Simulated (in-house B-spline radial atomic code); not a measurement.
**Og²⁺: a test of the spline order**

Aim: see how the result and the number of iterations for Og²⁺ depend on the spline order.

Program: in-house B-spline radial atomic code version 1. Level of theory: scalar-relativistic (spin-free one-electron X2C) revTPSS, spherical fractional occupations, Fermi nucleus, basis-set limit. These are calculated values, not measurements, unless marked.

**1. Starting point**

```
element       : oganesson (Z = 118)
charge        : +2
electrons     : 116
configuration : [Rn] 5f14 6d10 7s2 7p4
Hamiltonian   : scalar-relativistic (X2C)
nucleus       : Fermi, rms radius 6.135 fm
```

Outer shells as boxes (Hund's rule):

[Rn] 5f14 6d10 7s2 7p4
```
[Rn] core
5f [↑↓][↑↓][↑↓][↑↓][↑↓][↑↓][↑↓]
6d [↑↓][↑↓][↑↓][↑↓][↑↓]
7s [↑↓]
7p [↑↓][↑ ][↑ ]
```

The boxes only draw the filling; these runs are spin-restricted and spherical.

A run counts as converged when the orbital gradient is under the tolerance times 118 hartree (or under the basis's noise floor) and the energy moved by less than 1e-8 hartree times the root of its size. Energy differences under 2e-04 hartree are noise.

**2. Reference run with standard settings**

Settings, as recorded:

```ini
Z = 118
electrons = 116.0
configuration = [Rn] 5f14 6d10 7s2 7p4
hamiltonian = x2c
method = revtpss,revtpss
spin_polarised = False
nucleus = fermi
rms_radius = 6.1351936736526005
mass_number = 295
atomic_mass = 295.216178
speed_of_light = 137.035999084
knot_spacing = 0.22
spline_order = 8
gauss_points = 12
box_radius = 22.22
max_iterations = 70
damping = 0.5
damped_steps = 3
diis_vectors = 10
tolerance = 1e-08
start = Thomas-Fermi
```

The run is started by

```
$ python run_scf.py task.json out
```

The settings of every run stand in task.json; they run in order.

From the run's result record (rounded, not every field):

```text
{
  "status": "converged",
  "scf [iteration, energy, orbital gradient]": [
    [1, -54319.7216472, 0.173],
    [2, -54319.72959, 0.00265],
    [3, -54319.7296744, 0.000979],
    [4, -54319.7296756, 0.000476],
    [5, -54319.7296759, 8.12e-05],
    [6, -54319.7296759, 5.16e-05],
    [7, -54319.7296759, 3.32e-05],
    [8, -54319.7296759, 7.43e-06],
    [9, -54319.7296759, 3.69e-06],
    [10, -54319.7296759, 2.06e-06],
    [11, -54319.7296759, 2.53e-07]
  ],
  "energy [hartree]": {"total": -54319.7296759, "kinetic": 82824.5923118, "nuclear": -155332.789295, "coulomb": 18985.9829103, "xc": -797.515603483},
  "orbitals [hartree, bohr; first row names the columns]": [
    ["name", "occ", "eps", "<r>"],
    ["1s", 2.0, -8127.3875, 0.0077229],
    ["2s", 2.0, -1699.8293, 0.035725],
    ["2p", 6.0, -1249.8249, 0.037362],
    ["3s", 2.0, -462.5843, 0.096635],
    ["3p", 6.0, -343.27099, 0.10705],
    ["3d", 10.0, -268.8088, 0.10133],
    ["4s", 2.0, -136.78108, 0.20783],
    ["4p", 6.0, -98.091447, 0.23562],
    ["4d", 10.0, -70.341405, 0.24685],
    ["5s", 2.0, -38.301774, 0.40784],
    ["5p", 6.0, -25.177743, 0.4738],
    ["4f", 14.0, -47.411791, 0.23342],
    ["5d", 10.0, -14.985886, 0.53614],
    ["6s", 2.0, -8.7385944, 0.80636],
    ["6p", 6.0, -4.8899643, 0.99162],
    ["5f", 14.0, -6.3183336, 0.61253],
    ["6d", 10.0, -1.9800051, 1.2976],
    ["7s", 2.0, -1.6560344, 1.773],
    ["7p", 4.0, -0.85583573, 2.4166]
  ],
  "sum_r [bohr^k]": {"-1": 1453.257, "1": 61.07197, "2": 73.65998}
}
```

It took 0.37 s on 1 thread, shared host.

Meta-GGA runs start from a PBE run whose iterations are not counted.

**3. Spline order 3**

The settings differ from step 2 so:

```diff
@@ -12,3 +12,3 @@
 knot_spacing = 0.22
-spline_order = 8
+spline_order = 3
 gauss_points = 12
```

Results of the run:

```text
{
  "status": "converged",
  "scf [iteration, energy, orbital gradient]": [
    [1, -54317.1781938, 0.169],
    [2, -54317.1861078, 0.00269],
    [3, -54317.1861932, 0.000965],
    [4, -54317.1861944, 0.00047],
    [5, -54317.1861946, 5.32e-05],
    [6, -54317.1861946, 1.34e-05],
    [7, -54317.1861946, 2.13e-06],
    [8, -54317.1861946, 5.62e-07]
  ],
  "energy [hartree]": {"total": -54317.1861946, "kinetic": 82822.5795699, "nuclear": -155323.741732, "coulomb": 18981.3890129, "xc": -797.41304503},
  "orbitals [hartree, bohr; first row names the columns]": [
    ["name", "occ", "eps", "<r>"],
    ["1s", 2.0, -8127.4136, 0.007723],
    ["2s", 2.0, -1699.8211, 0.035728],
    ["2p", 6.0, -1249.8763, 0.037363],
    ["3s", 2.0, -462.55735, 0.096658],
    ["3p", 6.0, -343.28954, 0.10707],
    ["3d", 10.0, -268.86549, 0.10134],
    ["4s", 2.0, -136.74637, 0.20795],
    ["4p", 6.0, -98.088354, 0.23572],
    ["4d", 10.0, -70.370282, 0.24689],
    ["5s", 2.0, -38.27109, 0.40826],
    ["5p", 6.0, -25.167229, 0.47421],
    ["4f", 14.0, -47.458588, 0.2334],
    ["5d", 10.0, -14.995131, 0.53635],
    ["6s", 2.0, -8.7232678, 0.80771],
    ["6p", 6.0, -4.885477, 0.99289],
    ["5f", 14.0, -6.3369839, 0.61232],
    ["6d", 10.0, -1.9829546, 1.2979],
    ["7s", 2.0, -1.65226, 1.7766],
    ["7p", 4.0, -0.85522001, 2.4195]
  ],
  "sum_r [bohr^k]": {"-1": 1453.179, "1": 61.10765, "2": 73.77437},
  "energy_minus_base [hartree]": 2.54348132
}
```

It took 0.18 s on 1 thread, shared host.

energy_minus_base is the energy less that of the reference run.

**4. Spline order 4**

The settings differ from step 3 so:

```diff
@@ -12,3 +12,3 @@
 knot_spacing = 0.22
-spline_order = 3
+spline_order = 4
 gauss_points = 12
```

Results of the run:

```text
{
  "status": "converged",
  "scf [iteration, energy, orbital gradient]": [
    [1, -54319.65743, 0.172],
    [2, -54319.6653056, 0.0027],
    [3, -54319.6653899, 0.000972],
    [4, -54319.6653912, 0.000472],
    [5, -54319.6653914, 5.34e-05],
    [6, -54319.6653914, 1.44e-05],
    [7, -54319.6653914, 7.54e-06],
    [8, -54319.6653914, 2.16e-06],
    [9, -54319.6653914, 8.8e-07]
  ],
  "energy [hartree]": {"total": -54319.6653914, "kinetic": 82824.5466513, "nuclear": -155332.523675, "coulomb": 18985.8238976, "xc": -797.512265639},
  "orbitals [hartree, bohr; first row names the columns]": [
    ["name", "occ", "eps", "<r>"],
    ["1s", 2.0, -8127.3892, 0.0077229],
    ["2s", 2.0, -1699.8303, 0.035725],
    ["2p", 6.0, -1249.8269, 0.037362],
    ["3s", 2.0, -462.58458, 0.096636],
    ["3p", 6.0, -343.27221, 0.10705],
    ["3d", 10.0, -268.81086, 0.10133],
    ["4s", 2.0, -136.78062, 0.20784],
    ["4p", 6.0, -98.091805, 0.23562],
    ["4d", 10.0, -70.342668, 0.24685],
    ["5s", 2.0, -38.300881, 0.40785],
    ["5p", 6.0, -25.177519, 0.47381],
    ["4f", 14.0, -47.413557, 0.23342],
    ["5d", 10.0, -14.986324, 0.53614],
    ["6s", 2.0, -8.7379784, 0.80641],
    ["6p", 6.0, -4.8897924, 0.99167],
    ["5f", 14.0, -6.3190323, 0.61252],
    ["6d", 10.0, -1.9801171, 1.2976],
    ["7s", 2.0, -1.6558687, 1.7731],
    ["7p", 4.0, -0.85580212, 2.4167]
  ],
  "sum_r [bohr^k]": {"-1": 1453.255, "1": 61.07312, "2": 73.66343},
  "energy_minus_base [hartree]": 0.0642845251
}
```

Wall time 0.18 s (1 thread, shared host).

**5. Spline order 5**

The settings differ from step 4 so:

```diff
@@ -12,3 +12,3 @@
 knot_spacing = 0.22
-spline_order = 4
+spline_order = 5
 gauss_points = 12
```

Results of the run:

```text
{
  "status": "converged",
  "scf [iteration, energy, orbital gradient]": [
    [1, -54319.7187435, 0.177],
    [2, -54319.7266934, 0.00252],
    [3, -54319.7267776, 0.00098],
    [4, -54319.7267788, 0.000477],
    [5, -54319.726779, 5.05e-05],
    [6, -54319.7267791, 2.92e-05],
    [7, -54319.7267791, 1.84e-05],
    [8, -54319.7267791, 4.06e-06],
    [9, -54319.7267791, 1.49e-06],
    [10, -54319.7267791, 1.54e-07]
  ],
  "energy [hartree]": {"total": -54319.7267791, "kinetic": 82824.5905883, "nuclear": -155332.775387, "coulomb": 18985.9733996, "xc": -797.51537946},
  "orbitals [hartree, bohr; first row names the columns]": [
    ["name", "occ", "eps", "<r>"],
    ["1s", 2.0, -8127.3876, 0.0077229],
    ["2s", 2.0, -1699.8294, 0.035725],
    ["2p", 6.0, -1249.825, 0.037362],
    ["3s", 2.0, -462.58436, 0.096636],
    ["3p", 6.0, -343.27109, 0.10705],
    ["3d", 10.0, -268.80892, 0.10133],
    ["4s", 2.0, -136.78108, 0.20783],
    ["4p", 6.0, -98.09149, 0.23562],
    ["4d", 10.0, -70.341493, 0.24685],
    ["5s", 2.0, -38.301745, 0.40784],
    ["5p", 6.0, -25.177741, 0.4738],
    ["4f", 14.0, -47.411903, 0.23342],
    ["5d", 10.0, -14.985918, 0.53614],
    ["6s", 2.0, -8.7385671, 0.80636],
    ["6p", 6.0, -4.8899607, 0.99162],
    ["5f", 14.0, -6.3183784, 0.61253],
    ["6d", 10.0, -1.9800169, 1.2976],
    ["7s", 2.0, -1.6560296, 1.773],
    ["7p", 4.0, -0.85583599, 2.4166]
  ],
  "sum_r [bohr^k]": {"-1": 1453.257, "1": 61.07208, "2": 73.66046},
  "energy_minus_base [hartree]": 0.00289684325
}
```

It took 0.19 s on 1 thread, shared host.

**6. Spline order 6**

The settings differ from step 5 so:

```diff
@@ -12,3 +12,3 @@
 knot_spacing = 0.22
-spline_order = 5
+spline_order = 6
 gauss_points = 12
```

Results of the run:

```text
{
  "status": "converged",
  "scf [iteration, energy, orbital gradient]": [
    [1, -54319.7214885, 0.171],
    [2, -54319.7293885, 0.00265],
    [3, -54319.7294729, 0.000967],
    [4, -54319.7294742, 0.000471],
    [5, -54319.7294744, 6.17e-05],
    [6, -54319.7294744, 3.74e-05],
    [7, -54319.7294744, 2.42e-05],
    [8, -54319.7294744, 5.91e-06],
    [9, -54319.7294744, 1.97e-06],
    [10, -54319.7294744, 6.53e-07]
  ],
  "energy [hartree]": {"total": -54319.7294744, "kinetic": 82824.5915363, "nuclear": -155332.787465, "coulomb": 18985.9820194, "xc": -797.515564867},
  "orbitals [hartree, bohr; first row names the columns]": [
    ["name", "occ", "eps", "<r>"],
    ["1s", 2.0, -8127.3876, 0.0077229],
    ["2s", 2.0, -1699.8293, 0.035725],
    ["2p", 6.0, -1249.8249, 0.037362],
    ["3s", 2.0, -462.58431, 0.096636],
    ["3p", 6.0, -343.27101, 0.10705],
    ["3d", 10.0, -268.80881, 0.10133],
    ["4s", 2.0, -136.78109, 0.20783],
    ["4p", 6.0, -98.091457, 0.23562],
    ["4d", 10.0, -70.341417, 0.24685],
    ["5s", 2.0, -38.301767, 0.40784],
    ["5p", 6.0, -25.17774, 0.4738],
    ["4f", 14.0, -47.411804, 0.23342],
    ["5d", 10.0, -14.985887, 0.53614],
    ["6s", 2.0, -8.7385896, 0.80636],
    ["6p", 6.0, -4.8899596, 0.99162],
    ["5f", 14.0, -6.3183357, 0.61253],
    ["6d", 10.0, -1.9800016, 1.2976],
    ["7s", 2.0, -1.6560312, 1.773],
    ["7p", 4.0, -0.85583092, 2.4166]
  ],
  "sum_r [bohr^k]": {"-1": 1453.257, "1": 61.07193, "2": 73.65972},
  "energy_minus_base [hartree]": 0.000201488765
}
```

Run time: 0.19 s. Hardware: 1 thread, shared host.

**7. Spline order 7**

The settings differ from step 6 so:

```diff
@@ -12,3 +12,3 @@
 knot_spacing = 0.22
-spline_order = 6
+spline_order = 7
 gauss_points = 12
```

Results of the run:

```text
{
  "status": "converged",
  "scf [iteration, energy, orbital gradient]": [
    [1, -54319.7216578, 0.171],
    [2, -54319.7295811, 0.00271],
    [3, -54319.7296653, 0.000965],
    [4, -54319.7296666, 0.000468],
    [5, -54319.7296668, 7.06e-05],
    [6, -54319.7296668, 4.34e-05],
    [7, -54319.7296668, 2.75e-05],
    [8, -54319.7296669, 7.06e-06],
    [9, -54319.7296669, 3.24e-06],
    [10, -54319.7296669, 1.51e-06],
    [11, -54319.7296669, 1.89e-07]
  ],
  "energy [hartree]": {"total": -54319.7296669, "kinetic": 82824.5921997, "nuclear": -155332.789306, "coulomb": 18985.9830429, "xc": -797.515603858},
  "orbitals [hartree, bohr; first row names the columns]": [
    ["name", "occ", "eps", "<r>"],
    ["1s", 2.0, -8127.3875, 0.0077229],
    ["2s", 2.0, -1699.8293, 0.035725],
    ["2p", 6.0, -1249.8249, 0.037362],
    ["3s", 2.0, -462.5843, 0.096635],
    ["3p", 6.0, -343.27099, 0.10705],
    ["3d", 10.0, -268.8088, 0.10133],
    ["4s", 2.0, -136.78108, 0.20783],
    ["4p", 6.0, -98.091446, 0.23562],
    ["4d", 10.0, -70.341404, 0.24685],
    ["5s", 2.0, -38.301769, 0.40784],
    ["5p", 6.0, -25.177741, 0.4738],
    ["4f", 14.0, -47.41179, 0.23342],
    ["5d", 10.0, -14.985885, 0.53614],
    ["6s", 2.0, -8.7385907, 0.80636],
    ["6p", 6.0, -4.8899611, 0.99162],
    ["5f", 14.0, -6.3183322, 0.61253],
    ["6d", 10.0, -1.9800033, 1.2976],
    ["7s", 2.0, -1.6560337, 1.773],
    ["7p", 4.0, -0.85583081, 2.4166]
  ],
  "sum_r [bohr^k]": {"-1": 1453.257, "1": 61.07196, "2": 73.66},
  "energy_minus_base [hartree]": 9.06118657e-06
}
```

It took 0.25 s on 1 thread, shared host.

**8. Spline order 10**

The settings differ from step 7 so:

```diff
@@ -12,3 +12,3 @@
 knot_spacing = 0.22
-spline_order = 7
+spline_order = 10
 gauss_points = 12
```

Results of the run:

```text
{
  "status": "converged",
  "scf [iteration, energy, orbital gradient]": [
    [1, -54319.7216718, 0.167],
    [2, -54319.7296002, 0.00265],
    [3, -54319.7296845, 0.000963],
    [4, -54319.7296858, 0.000469],
    [5, -54319.729686, 8.3e-05],
    [6, -54319.729686, 5.35e-05],
    [7, -54319.729686, 3.53e-05],
    [8, -54319.729686, 7.1e-06],
    [9, -54319.729686, 3.33e-06],
    [10, -54319.729686, 1.89e-06],
    [11, -54319.729686, 5.09e-07]
  ],
  "energy [hartree]": {"total": -54319.7296861, "kinetic": 82824.5921491, "nuclear": -155332.789271, "coulomb": 18985.9830442, "xc": -797.515608242},
  "orbitals [hartree, bohr; first row names the columns]": [
    ["name", "occ", "eps", "<r>"],
    ["1s", 2.0, -8127.3875, 0.0077229],
    ["2s", 2.0, -1699.8293, 0.035725],
    ["2p", 6.0, -1249.8249, 0.037362],
    ["3s", 2.0, -462.5843, 0.096635],
    ["3p", 6.0, -343.27099, 0.10705],
    ["3d", 10.0, -268.8088, 0.10133],
    ["4s", 2.0, -136.78108, 0.20783],
    ["4p", 6.0, -98.091447, 0.23562],
    ["4d", 10.0, -70.341404, 0.24685],
    ["5s", 2.0, -38.301769, 0.40784],
    ["5p", 6.0, -25.177741, 0.4738],
    ["4f", 14.0, -47.41179, 0.23342],
    ["5d", 10.0, -14.985885, 0.53614],
    ["6s", 2.0, -8.7385918, 0.80636],
    ["6p", 6.0, -4.8899619, 0.99162],
    ["5f", 14.0, -6.3183323, 0.61253],
    ["6d", 10.0, -1.9800035, 1.2976],
    ["7s", 2.0, -1.6560338, 1.773],
    ["7p", 4.0, -0.85583242, 2.4166]
  ],
  "sum_r [bohr^k]": {"-1": 1453.257, "1": 61.07196, "2": 73.65998},
  "energy_minus_base [hartree]": -1.01313635e-05
}
```

Run time: 0.22 s. Hardware: 1 thread, shared host.

**9. What each setting did**

| run | outcome | iterations | energy less the reference (hartree) |
| --- | --- | --- | --- |
| reference | converged | 11 | 0 |
| spline order 3 | converged | 8 | +2.54 |
| spline order 4 | converged | 9 | +0.0643 |
| spline order 5 | converged | 10 | +0.0029 |
| spline order 6 | converged | 10 | +0.000201 |
| spline order 7 | converged | 11 | below noise |
| spline order 10 | converged | 11 | below noise |

**Reading.** Of 6 changed inputs, 2 gave the reference energy within 2e-04 hartree and 4 converged to another value. The worst converged miss is +2.54 hartree (spline order 3): splines of so low an order are too stiff.
